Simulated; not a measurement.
# ScAsS: what a guessed cell relaxes into, part 2 of 2

Aim: relax a trial structure of ScAsS and see where it ends.

DFT PBE, scalar-relativistic, plane waves, PAW. Earlier steps stand in the parts before.

## (4) Spin check on a coarse mesh

input.yaml

```yaml
crystal:
  lattice:
    - [3.808788654, 0.0, 0.0]
    - [0.0, 3.808788654, 0.0]
    - [0.0, 0.0, 4.8091275002]
  atoms:
    - { symbol: Sc, position: [0.0, 0.0, 0.0], spin: 1.0 }
    - { symbol: As, position: [0.5, 0.5, 0.5] }
    - { symbol: S, position: [0.0, 0.0, 0.5] }
basis:
  ecutwfc: 420
kpoints:
  mp_grid: { grid: [4, 4, 4] }
hamiltonian:
  xc: pbe
scf:
  occupations: { method: gaussian, width: 0.1 }
  lower_state_search: "off"
output:
  forces: true
  stress: true
  eigenvalues: true
  populations: true
magnetization:
  spin_polarized: true
```

Launch:

```console
$ dft run input.yaml --threads 1 --pin off --max-ram 2560MiB --backend cpu --events-out ev --progress --plain --runs-dir out
```

The program printed, cut to the lines that bear on the results:

```text
[...]
SCF converged after 15 iterations
Magnetization: 0.4844 μB (16.2422 up, 15.7578 down)
Absolute magnetization: 0.5766 μB (∫|ρ↑−ρ↓|, with the PAW one-centre terms)
Spin contamination: 0.0129 ħ² per cell (⟨S²⟩ above its minimum at these occupations)
Per-site moments (μB) at R_I (Å): [(0.23487735766063456, 0.99188254691625), (-0.0344692428214671, 1.1109533677067855), (0.0012864748549650702, 0.99188254691625)]
Free energy (F): -7894.621225 eV
[...]
E sigma→0 (E₀):  -7894.615579 eV
Entropy (-TS):   -0.011292 eV (-3.764 meV/atom)
Fermi energy:    8.913933 eV
[...]
--- Forces (eV/Å), atoms counted from 1 ---
  atom   1  Sc    -0.00000000     0.00000000     0.00000000
  atom   2  As     0.00000000     0.00000000     0.00000000
  atom   3  S     -0.00000000     0.00000000     0.00000000
[...]
--- Stress (GPa, compression-positive) ---
       -0.024575       0.000000       0.000000
        0.000000      -0.024575       0.000000
        0.000000       0.000000       0.680186
  P = ⅓ Tr σ = 0.2103 GPa (2.103 kbar)
--- Band table (eV; the first three rows and the last of 36) ---
  k-point 0 ↑: bands = ["-41.6933", "-27.4468", "-27.4453", "-27.3482", "-27.3482", "-27.3176", "-20.3555", "-20.3555", "-20.2934", "-6.5073", "-0.1510", "3.8816", "4.1384", "4.1384", "7.2416", "8.2926", "9.0441", "9.6525", "9.6525", "10.5367", "10.9412"]
[...]
--- Löwdin populations: 3 sites ---
  site symbol       q [e]    m [muB]
     0     Sc     10.4064     0.5058
     1     As     15.2267    -0.0559
     2      S      6.1856    -0.0048
  spilling = 0.005667 (of n_electrons = 32.000000)
```

Wall time 13 s (1 thread of Intel Xeon at 2.50GHz (Skylake/Cascade Lake), shared host); peak memory 0.39 GiB.

Per atom:

```
atom  moment in the atom's sphere (μB)  Löwdin electrons
 Sc1                              0.23             10.41
 As2                             -0.03             15.23
  S3                              0.00              6.19
```

The Löwdin counts miss 0.18 of the 32 electrons, which the atomic orbitals do not span, so they are no charges.

The same cell is solved with trial moments on Sc. The largest site moment that stays is 0.23 μB and the cell's total 0.48 μB. The workflow keeps spin only above 0.25 μB on a site, so the next run goes without spin, although a moment survived, so a magnetic state may lie a little lower.

## (5) Relaxation on the finer mesh

The end of the coarse run is made exact in the group found at a tolerance of 0.06 Å and reduced to its primitive cell.

input.yaml

```yaml
crystal:
  lattice:
    - [3.808788654, 0.0, 0.0]
    - [0.0, 3.808788654, 0.0]
    - [0.0, 0.0, 4.8091275002]
  atoms:
    - { symbol: Sc, position: [0.0, 0.0, 0.0] }
    - { symbol: As, position: [0.5, 0.5, 0.5] }
    - { symbol: S, position: [0.0, 0.0, 0.5] }
basis:
  ecutwfc: 420
kpoints:
  mp_grid: { grid: [12, 12, 10] }
hamiltonian:
  xc: pbe
scf:
  occupations: { method: gaussian, width: 0.1 }
output:
  forces: true
  stress: true
  eigenvalues: true
relax:
  adjacent_minimum: "off"
  f_tol: 0.01
  max_steps: 80
  cell: { stress_tol: 0.05 }
```

Launch:

```console
$ dft run input.yaml --threads 1 --pin off --max-ram 2560MiB --backend cpu --events-out ev --progress --plain --runs-dir out
```

The program printed:

```text
Warning: RAYON_NUM_THREADS=1 ignored (pool sized by the plan → 1); use --threads N
Engine: dft, x86_64-unknown-linux-gnu
Pseudopotentials: kind: paw
Pseudopotential: Sc, paw, valence charge 11, recommended cutoff 420 eV (normal), Sc.paw
Pseudopotential: As, paw, valence charge 15, recommended cutoff 420 eV (normal), As.paw
Pseudopotential: S, paw, valence charge 6, recommended cutoff 420 eV (normal), S.paw
Functional definition: PBE
  parameter kappa = 0.804
  parameter beta = 0.06672455060314922
  exchange = pbe_x(kappa = kappa, mu = beta*pi^2/3)
  correlation = pbe_c(beta = beta)
Crystal: 3 atoms, lattice volume = 69.765 Å³
Basis set: ecut = 420 eV, 1337 PW (Γ), exchange–correlation on 54×54×72 points (8 copies of the dense FFT grid, shifted against one another)
Bands: 20, of which v1, the nominal top of the filled ones, is band 16 counted from 1 (15 counted from 0)
Symmetry: 16 space group operations
Space group: P4/mmm (ITA 123), of the structure as read, at distance tolerance 4.1e-5 Å
k-points: 168 of 1440
Non-local potential: Sc, projectors of the file, l = 0: 3, l = 1: 2, l = 2: 3, l = 3: 1
Non-local potential: As, projectors of the file, l = 0: 2, l = 1: 2, l = 2: 3, l = 3: 1
Non-local potential: S, projectors of the file, l = 0: 2, l = 1: 2, l = 2: 2
PAW form: soft (Blöchl's): semilocal exchange-correlation on the pseudo side does not see the compensation charge
PAW one-centre angular grid: Sc, 590 points (default); XC on 64 Gauss nodes
PAW one-centre angular grid: As, 590 points (default); XC on 64 Gauss nodes
PAW one-centre angular grid: S, 110 points (default); XC on 64 Gauss nodes
Initial density: superposition of atomic densities (neutral atoms: chi_scale 0, normalization atom), corrected by the library's trained network
Initial wavefunctions: pseudopotential atomic-orbital guess
Functional: x = pbe(κ = 0.804, μ = 0.2195149727645171), c = pbe(β = 0.06672455060314922)
SCF iter   1: F=—  HF=-7894.564662 eV  |F-HF|=—  |Δ(HF+E_count)|=         —  Δρ=4.24e-3  dr2=1.70e-2  ethr=1.77e-3  ⟨swp⟩=4.9  Hψ=14320  notcnv=0
preconditioner: auto → Kerker (q_TF=auto, 2.396 Å⁻¹)  [metal: Δε(μ)=0.003 eV  Ē_g=7.110 eV  σ=0.100 eV  W_gap=0.01  n_scr=18 (ndim 8)  ℏωp=16.6 eV  f_vac=0.000  D(μ)=3.78/eV (n_scr^D=36)]
SCF iter   2: F=—  HF=-7894.562444 eV  |F-HF|=—  |Δ(HF+E_count)|=   2.22e-3  Δρ=2.70e-3  dr2=7.89e-3  ethr=5.32e-5  ⟨swp⟩=1.0  Hψ=4711  notcnv=0
SCF iter   3: F=—  HF=-7894.561830 eV  |F-HF|=—  |Δ(HF+E_count)|=   6.14e-4  Δρ=7.38e-4  dr2=7.51e-4  ethr=2.47e-5  ⟨swp⟩=2.0  Hψ=5881  notcnv=0
SCF iter   4: F=—  HF=-7894.561555 eV  |F-HF|=—  |Δ(HF+E_count)|=   2.74e-4  Δρ=4.49e-4  dr2=2.24e-4  ethr=2.35e-6  ⟨swp⟩=2.0  Hψ=5878  notcnv=0
SCF iter   5: F=—  HF=-7894.561582 eV  |F-HF|=—  |Δ(HF+E_count)|=   2.67e-5  Δρ=1.50e-4  dr2=2.70e-5  ethr=7.01e-7  ⟨swp⟩=1.9  Hψ=3652  notcnv=0
SCF iter   6: F=—  HF=-7894.561630 eV  |F-HF|=—  |Δ(HF+E_count)|=   4.81e-5  Δρ=3.37e-5  dr2=9.59e-7  ethr=8.43e-8  ⟨swp⟩=2.0  Hψ=5876  notcnv=0
SCF iter   7: F=-7894.561630 eV  HF=-7894.561630 eV  |F-HF|=1.67e-8  |Δ(HF+E_count)|=   3.56e-7  Δρ=7.78e-6  dr2=3.98e-8  ethr=3.13e-10  ⟨swp⟩=3.2  Hψ=12224  notcnv=0
SCF 1 converged in 7 iterations: F = -7894.561630 eV  dr2 = 3.98e-8
relax step   1: F+E_penalty+E_count = -7894.56163046 eV  Δ(F+E_penalty+E_count) = +0.000e0 eV  max|allowed force component| = 1.118e-30 eV/Å  Δτ_max = 0.0000 Å  P = +0.030 GPa  Ω = 69.765 Å³  (7 SCF iters, dr2 threshold 1.00e-7 eV, accepted)
Crystal: 3 atoms, lattice volume = 69.967 Å³
Basis set: ecut = 420 eV, 1353 PW (Γ), exchange–correlation on 54×54×72 points (8 copies of the dense FFT grid, shifted against one another)
Initial density: handed on by an earlier stage of this run
Initial wavefunctions: those handed on with the density
iter 1 solved again at ethr=4.35e-6 eV; its pass at ethr=3.10e-3 eV (dr2=1.39e-3 eV) is discarded
SCF iter   1: F=—  HF=-7894.562203 eV  |F-HF|=—  |Δ(HF+E_count)|=         —  Δρ=8.13e-4  dr2=1.35e-3  ethr=4.35e-6  ⟨swp⟩=2.4  Hψ=17406  notcnv=0
preconditioner: auto → Kerker (q_TF=auto, 2.395 Å⁻¹)  [metal: Δε(μ)=0.008 eV  Ē_g=7.127 eV  σ=0.100 eV  W_gap=0.04  n_scr=18 (ndim 8)  ℏωp=16.6 eV  f_vac=0.000  D(μ)=3.72/eV (n_scr^D=36)]
SCF iter   2: F=—  HF=-7894.562083 eV  |F-HF|=—  |Δ(HF+E_count)|=   1.20e-4  Δρ=3.64e-4  dr2=3.27e-4  ethr=4.22e-6  ⟨swp⟩=1.1  Hψ=3384  notcnv=0
SCF iter   3: F=—  HF=-7894.562042 eV  |F-HF|=—  |Δ(HF+E_count)|=   4.13e-5  Δρ=7.12e-5  dr2=7.28e-6  ethr=1.02e-6  ⟨swp⟩=1.6  Hψ=3520  notcnv=0
SCF iter   4: F=—  HF=-7894.562085 eV  |F-HF|=—  |Δ(HF+E_count)|=   4.28e-5  Δρ=2.42e-5  dr2=6.95e-7  ethr=2.27e-8  ⟨swp⟩=2.6  Hψ=5626  notcnv=0
iter 5 did not close the SCF: its close was put off for the readings that it lacked (scf_convergence_deferred on its scf_iter line)
SCF iter   5: F=-7894.562084 eV  HF=-7894.562084 eV  |F-HF|=8.35e-8  |Δ(HF+E_count)|=   1.60e-7  Δρ=1.00e-5  dr2=1.46e-7  ethr=2.17e-9  ⟨swp⟩=2.0  Hψ=5790  notcnv=0
SCF iter   6: F=-7894.562084 eV  HF=-7894.562084 eV  |F-HF|=1.74e-9  |Δ(HF+E_count)|=   3.34e-8  Δρ=4.22e-6  dr2=1.54e-8  ethr=4.56e-10  ⟨swp⟩=2.0  Hψ=12592  notcnv=0
SCF 2 converged in 6 iterations: F = -7894.562084 eV  dr2 = 1.54e-8
relax step   2: F+E_penalty+E_count = -7894.56208443 eV  Δ(F+E_penalty+E_count) = -4.540e-4 eV  max|allowed force component| = 5.916e-31 eV/Å  Δτ_max = 0.0000 Å  P = -0.029 GPa  Ω = 69.967 Å³  energy of the carried Pulay correction = -2.435e-5 eV  (6 SCF iters, dr2 threshold 3.00e-7 eV, accepted)
Crystal: 3 atoms, lattice volume = 69.959 Å³
iter 1 solved again at ethr=2.24e-7 eV; its pass at ethr=3.10e-3 eV (dr2=7.17e-5 eV) is discarded
SCF iter   1: F=—  HF=-7894.562103 eV  |F-HF|=—  |Δ(HF+E_count)|=         —  Δρ=2.35e-4  dr2=7.56e-5  ethr=2.24e-7  ⟨swp⟩=3.0  Hψ=17939  notcnv=0
preconditioner: auto → Kerker (q_TF=auto, 2.395 Å⁻¹)  [metal: Δε(μ)=0.010 eV  Ē_g=7.115 eV  σ=0.100 eV  W_gap=0.06  n_scr=18 (ndim 8)  ℏωp=16.6 eV  f_vac=0.000  D(μ)=3.73/eV (n_scr^D=36)]
SCF iter   2: F=—  HF=-7894.562136 eV  |F-HF|=—  |Δ(HF+E_count)|=   3.31e-5  Δρ=1.16e-4  dr2=2.13e-5  ethr=2.24e-7  ⟨swp⟩=1.1  Hψ=3378  notcnv=0
SCF iter   3: F=—  HF=-7894.562131 eV  |F-HF|=—  |Δ(HF+E_count)|=   4.99e-6  Δρ=2.75e-5  dr2=1.46e-6  ethr=6.65e-8  ⟨swp⟩=1.7  Hψ=3696  notcnv=0
SCF iter   4: F=—  HF=-7894.562131 eV  |F-HF|=—  |Δ(HF+E_count)|=   3.34e-7  Δρ=1.02e-5  dr2=1.53e-7  ethr=4.56e-9  ⟨swp⟩=2.0  Hψ=5820  notcnv=0
iter 5 did not close the SCF: its close was put off for the readings that it lacked (scf_convergence_deferred on its scf_iter line)
SCF iter   5: F=-7894.562131 eV  HF=-7894.562131 eV  |F-HF|=9.25e-9  |Δ(HF+E_count)|=   1.17e-7  Δρ=6.75e-6  dr2=4.57e-8  ethr=4.77e-10  ⟨swp⟩=2.0  Hψ=5892  notcnv=0
SCF iter   6: F=-7894.562131 eV  HF=-7894.562131 eV  |F-HF|=1.12e-10  |Δ(HF+E_count)|=  1.66e-10  Δρ=1.85e-6  dr2=3.24e-9  ethr=1.43e-10  ⟨swp⟩=2.7  Hψ=10677  notcnv=0
SCF 3 converged in 6 iterations: F = -7894.562131 eV  dr2 = 3.24e-9
relax step   3: F+E_penalty+E_count = -7894.56213088 eV  Δ(F+E_penalty+E_count) = -4.645e-5 eV  max|allowed force component| = 8.217e-31 eV/Å  Δτ_max = 0.0000 Å  P = +0.035 GPa  Ω = 69.959 Å³  energy of the carried Pulay correction = -2.397e-5 eV  (6 SCF iters, dr2 threshold 8.31e-8 eV, accepted)
Crystal: 3 atoms, lattice volume = 70.003 Å³
iter 1 solved again at ethr=5.76e-8 eV; its pass at ethr=3.10e-3 eV (dr2=1.84e-5 eV) is discarded
SCF iter   1: F=—  HF=-7894.562089 eV  |F-HF|=—  |Δ(HF+E_count)|=         —  Δρ=9.34e-5  dr2=1.86e-5  ethr=5.76e-8  ⟨swp⟩=1.0  Hψ=15274  notcnv=0
preconditioner: auto → Kerker (q_TF=auto, 2.395 Å⁻¹)  [metal: Δε(μ)=0.009 eV  Ē_g=7.111 eV  σ=0.100 eV  W_gap=0.05  n_scr=18 (ndim 8)  ℏωp=16.6 eV  f_vac=0.000  D(μ)=3.73/eV (n_scr^D=36)]
SCF iter   2: F=—  HF=-7894.562132 eV  |F-HF|=—  |Δ(HF+E_count)|=   4.34e-5  Δρ=4.61e-5  dr2=4.85e-6  ethr=5.76e-8  ⟨swp⟩=1.2  Hψ=3398  notcnv=0
SCF iter   3: F=—  HF=-7894.562130 eV  |F-HF|=—  |Δ(HF+E_count)|=   2.20e-6  Δρ=7.42e-6  dr2=6.14e-8  ethr=1.51e-8  ⟨swp⟩=1.8  Hψ=3645  notcnv=0
iter 4 did not close the SCF: its close was put off for the readings that it lacked (scf_convergence_deferred on its scf_iter line)
SCF iter   4: F=-7894.562130 eV  HF=-7894.562130 eV  |F-HF|=1.78e-9  |Δ(HF+E_count)|=   3.50e-9  Δρ=2.42e-6  dr2=5.86e-9  ethr=1.92e-10  ⟨swp⟩=2.0  Hψ=4539  notcnv=0
iter 5 did not close the SCF: its close was put off for the readings that it lacked (scf_convergence_deferred on its scf_iter line)
SCF iter   5: F=-7894.562130 eV  HF=-7894.562130 eV  |F-HF|=1.40e-9  |Δ(HF+E_count)|=  8.28e-10  Δρ=7.37e-7  dr2=5.28e-10  ethr=1.83e-11  ⟨swp⟩=2.0  Hψ=5801  notcnv=0
SCF iter   6: F=-7894.562130 eV  HF=-7894.562130 eV  |F-HF|=2.36e-11  |Δ(HF+E_count)|=  6.22e-10  Δρ=3.94e-7  dr2=1.21e-10  ethr=1.65e-12  ⟨swp⟩=1.1  Hψ=9945  notcnv=0
SCF 4 converged in 6 iterations: F = -7894.562130 eV  dr2 = 1.21e-10
relax step   4: F+E_penalty+E_count = -7894.56213027 eV  Δ(F+E_penalty+E_count) = +6.087e-7 eV  max|allowed force component| = 5.456e-30 eV/Å  Δτ_max = 0.0000 Å  P = -0.006 GPa  Ω = 70.003 Å³  energy of the carried Pulay correction = -2.894e-5 eV  (6 SCF iters, dr2 threshold 1.02e-8 eV, accepted)
Initial wavefunctions: pseudopotential atomic-orbital guess (no wavefunctions were taken with the density)
iter 1 solved again at ethr=3.84e-8 eV; its pass at ethr=3.10e-3 eV (dr2=1.23e-5 eV) is discarded
SCF iter   1: F=—  HF=-7894.562117 eV  |F-HF|=—  |Δ(HF+E_count)|=         —  Δρ=6.15e-6  dr2=6.85e-9  ethr=3.84e-8  ⟨swp⟩=3.1  Hψ=23491  notcnv=0
preconditioner: auto → Kerker (q_TF=auto, 2.395 Å⁻¹)  [metal: Δε(μ)=0.008 eV  Ē_g=7.110 eV  σ=0.100 eV  W_gap=0.05  n_scr=18 (ndim 8)  ℏωp=16.6 eV  f_vac=0.000  D(μ)=3.74/eV (n_scr^D=36)]
SCF iter   2: F=—  HF=-7894.562160 eV  |F-HF|=—  |Δ(HF+E_count)|=   4.29e-5  Δρ=3.09e-6  dr2=1.67e-9  ethr=2.14e-11  ⟨swp⟩=2.9  Hψ=6557  notcnv=0
SCF iter   3: F=—  HF=-7894.562160 eV  |F-HF|=—  |Δ(HF+E_count)|=   8.39e-9  Δρ=1.55e-6  dr2=4.13e-10  ethr=5.22e-12  ⟨swp⟩=1.7  Hψ=3559  notcnv=0
iter 4 did not close the SCF: its close was put off for the readings that it lacked (scf_convergence_deferred on its scf_iter line)
SCF iter   4: F=-7894.562160 eV  HF=-7894.562160 eV  |F-HF|=1.82e-12  |Δ(HF+E_count)|=   2.54e-9  Δρ=1.01e-7  dr2=4.28e-12  ethr=1.29e-12  ⟨swp⟩=2.0  Hψ=4443  notcnv=0
iter 5 did not close the SCF: its close was put off for the readings that it lacked (scf_convergence_deferred on its scf_iter line)
SCF iter   5: F=-7894.562160 eV  HF=-7894.562160 eV  |F-HF|=3.64e-12  |Δ(HF+E_count)|=  5.46e-12  Δρ=2.63e-8  dr2=6.98e-13  ethr=1.00e-12  ⟨swp⟩=1.0  Hψ=3360  notcnv=0
iter 6 did not close the SCF: its close was put off for the readings that it lacked (scf_convergence_deferred on its scf_iter line)
SCF iter   6: F=-7894.562160 eV  HF=-7894.562160 eV  |F-HF|=9.09e-13  |Δ(HF+E_count)|=  2.73e-12  Δρ=1.30e-8  dr2=1.22e-13  ethr=1.00e-12  ⟨swp⟩=1.0  Hψ=3360  notcnv=0
iter 7 did not close the SCF: its close was put off for the readings that it lacked (scf_convergence_deferred on its scf_iter line)
SCF iter   7: F=-7894.562160 eV  HF=-7894.562160 eV  |F-HF|=1.82e-12  |Δ(HF+E_count)|=  9.09e-13  Δρ=4.69e-9  dr2=3.43e-14  ethr=1.00e-12  ⟨swp⟩=1.0  Hψ=3360  notcnv=0
SCF iter   8: F=-7894.562160 eV  HF=-7894.562160 eV  |F-HF|=2.73e-12  |Δ(HF+E_count)|=  1.82e-12  Δρ=1.27e-9  dr2=2.88e-15  ethr=1.00e-12  ⟨swp⟩=2.1  Hψ=9945  notcnv=0
SCF 5 converged in 8 iterations: F = -7894.562160 eV  dr2 = 2.88e-15
relax step   5: F+E_penalty+E_count = -7894.56215996 eV  Δ(F+E_penalty+E_count) = -2.969e-5 eV  max|allowed force component| = 9.598e-30 eV/Å  Δτ_max = 0.0000 Å  P = -0.006 GPa  Ω = 70.003 Å³  stress off target by 6.27e-3 GPa  SCF on the basis re-selected at this cell (its energy is not comparable with the rows above)  (8 SCF iters)
basis re-selected at this cell: Δ(F+E_penalty+E_count) = -2.969e-5 eV, ΔP = -0.000 GPa vs the last step (what re-selecting the basis moved, of the pressure what is left beyond the Pulay correction that the steps carried, after the strain that the cell walked since its last selection, with what the two solves' SCF thresholds leave and, on support functions, any second-order correction that the steps lacked; it is no measure of the basis error at this ecutwfc). This SCF's stress stands 6.27e-3 GPa from its target on what of the cell is left free (relax.cell.stress_tol is 5.00e-2 GPa) and its largest allowed force component is 9.60e-30 eV/Å (relax.f_tol is 1.00e-2 eV/Å): within both
SCF converged after 8 iterations
Free energy (F): -7894.562160 eV
Harris-Foulkes:  -7894.562160 eV  (|F-HF|=2.73e-12)
Internal energy: -7894.543475 eV  (E = F + TS)
E sigma→0 (E₀):  -7894.552818 eV
Entropy (-TS):   -0.018685 eV (-6.228 meV/atom)
Fermi energy:    8.829720 eV
--- Per-component energies (eV) ---
  E_band       = -439.651366
  E_kinetic    = 469.823469
  E_local      = -2956.862988  (includes V_loc(G=0)·N_el)
  E_nonlocal   = -559.022548
  E_hartree    = 1394.466482
  E_xc         = -280.385440
  E_vxc        = -295.385549  (∫ρ·V_xc dr)
  E_paw        = -3389.780561  (= ΣΔE_a)
  E_vpaw       = 112.863268  (= ΣTr[D̂ρ^β])
  E_aug_tail   = 0.000019  (compensation charges beyond the density's cutoff)
  E_ewald      = -2572.781908
  E_smearing   = -0.018685  (= −TS)
  E_closure    = -0.000000  (closes the sum)
  Σ components = -7894.562160   (vs F -7894.562160, Δ=0.00e0)
--- Forces (eV/Å), atoms counted from 1 ---
  atom   1  Sc    -0.00000000     0.00000000     0.00000000
  atom   2  As     0.00000000     0.00000000     0.00000000
  atom   3  S      0.00000000     0.00000000     0.00000000
  max |Σ_I F_I| component: 1.85e-29 eV/Å
--- Stress (GPa, compression-positive) ---
       -0.006266      -0.000000      -0.000000
       -0.000000      -0.006266       0.000000
       -0.000000       0.000000      -0.006185
  P = ⅓ Tr σ = -0.0062 GPa (-0.062 kbar)
--- Band table (eV; the first three rows and the last of 168) ---
  k-point 0: bands = ["-41.6581", "-27.4530", "-27.4515", "-27.3622", "-27.3622", "-27.3343", "-20.3008", "-20.3008", "-20.2894", "-6.4888", "-0.2173", "3.9030", "4.1400", "4.1400", "7.4218", "8.5318", "8.9822", "9.6553", "9.6553", "10.4921"]
  k-point 1: bands = ["-41.6581", "-27.4530", "-27.4515", "-27.3622", "-27.3622", "-27.3343", "-20.3007", "-20.3007", "-20.2916", "-6.4588", "-0.1948", "3.6840", "4.1176", "4.1176", "7.3096", "8.5571", "9.1366", "9.7470", "9.7470", "10.4969"]
  k-point 2: bands = ["-41.6580", "-27.4530", "-27.4515", "-27.3622", "-27.3622", "-27.3343", "-20.3006", "-20.3006", "-20.2971", "-6.3787", "-0.1335", "3.1926", "4.0605", "4.0605", "6.9186", "8.6268", "9.7395", "9.9998", "9.9998", "10.5094"]
  k-point 167: bands = ["-41.6532", "-27.4534", "-27.4496", "-27.3627", "-27.3627", "-27.3327", "-20.3351", "-20.3351", "-20.3017", "-4.5933", "-1.5380", "1.8747", "1.8747", "3.4677", "6.2821", "9.9408", "9.9408", "10.5708", "10.5708", "10.8701"]
--- Relaxed structure (4 steps of the walk, 4 accepted, 1 SCFs on fresh bases) ---
  F+E_penalty+E_count = -7894.56215996 eV   max|allowed force component| = 9.598e-30 eV/Å   (the final SCF, on the basis selected at the relaxed cell)
  cell:  # Å, volume = 70.0025 Å³
    - [3.819852258697102, 6.125243906777064e-35, 0.0]
    - [6.125243906777064e-35, 3.819852258697102, 0.0]
    - [0.0, 0.0, 4.797561278859974]
  atoms:
    - { symbol: Sc, position: [2.880517036867511e-38, 1.3168077882822913e-37, 0.0] }
    - { symbol: As, position: [0.49999999999999994, 0.49999999999999994, 0.5] }
    - { symbol: S, position: [-2.8599419151756024e-37, -2.81879167179178e-37, 0.5] }
```

Run time: 2.4 min. Hardware: 1 thread of Intel Xeon at 2.50GHz (Skylake/Cascade Lake), shared host; peak memory 0.54 GiB.

Relaxation path:

| step | E - E(step 1) (eV/cell) | largest force component (eV/Å) | pressure (GPa) | volume (Å³) |
| --- | --- | --- | --- | --- |
| 1 | 0.0000 | 0.0000 | 0.03 | 69.77 |
| 2 | -0.0005 | 0.0000 | -0.03 | 69.97 |
| 3 | -0.0005 | 0.0000 | 0.03 | 69.96 |
| 4 | -0.0005 | 0.0000 | -0.01 | 70.00 |
| 5 | -0.0005 | 0.0000 | -0.01 | 70.00 |

Step 1 is the start. Step 5 repeats the geometry before it on a plane-wave basis chosen anew for that cell, so its energy need not be comparable with the rows above.

|  | before | after | change |
| --- | --- | --- | --- |
| a (Å) | 3.809 | 3.820 | +0.3 % |
| b (Å) | 3.809 | 3.820 | +0.3 % |
| c (Å) | 4.809 | 4.798 | -0.2 % |
| volume (Å³/atom) | 23.26 | 23.33 | +0.3 % |
| shortest distance (Å) | 2.405 | 2.399 | -0.2 % |
| space group (0.01 Å) | P4/mmm | P4/mmm | same |

Forces and stress were held to the start's 16 operations: a distortion of lower symmetry was not tested.

## (6) Outcome

This closing draws on all 2 parts. Changes of volume or cell count from the first structure of part 1.

```
                              quantity                                                                      value
symmetry at the end (tolerance 0.05 Å)                                               space group P4/mmm (No. 123)
                     conventional cell  a = 3.820 Å, b = 3.820 Å, c = 4.798 Å, α = 90.00°, β = 90.00°, γ = 90.00°
                                volume                                                              23.33 Å³/atom
              energy over the elements                                                              -0.18 eV/atom
                       gap on the mesh                                                               none (metal)
```

The space group P4/mmm (No. 123) is kept, and the volume per atom shrinks by 53.2 % from the first guess. It lies below the elements, which doesn't yet make it stable: competing phases were not computed in this session. No finished test with a distortion of lower symmetry is shown, so the end may be a saddle point. Other magnetic orders were not searched.
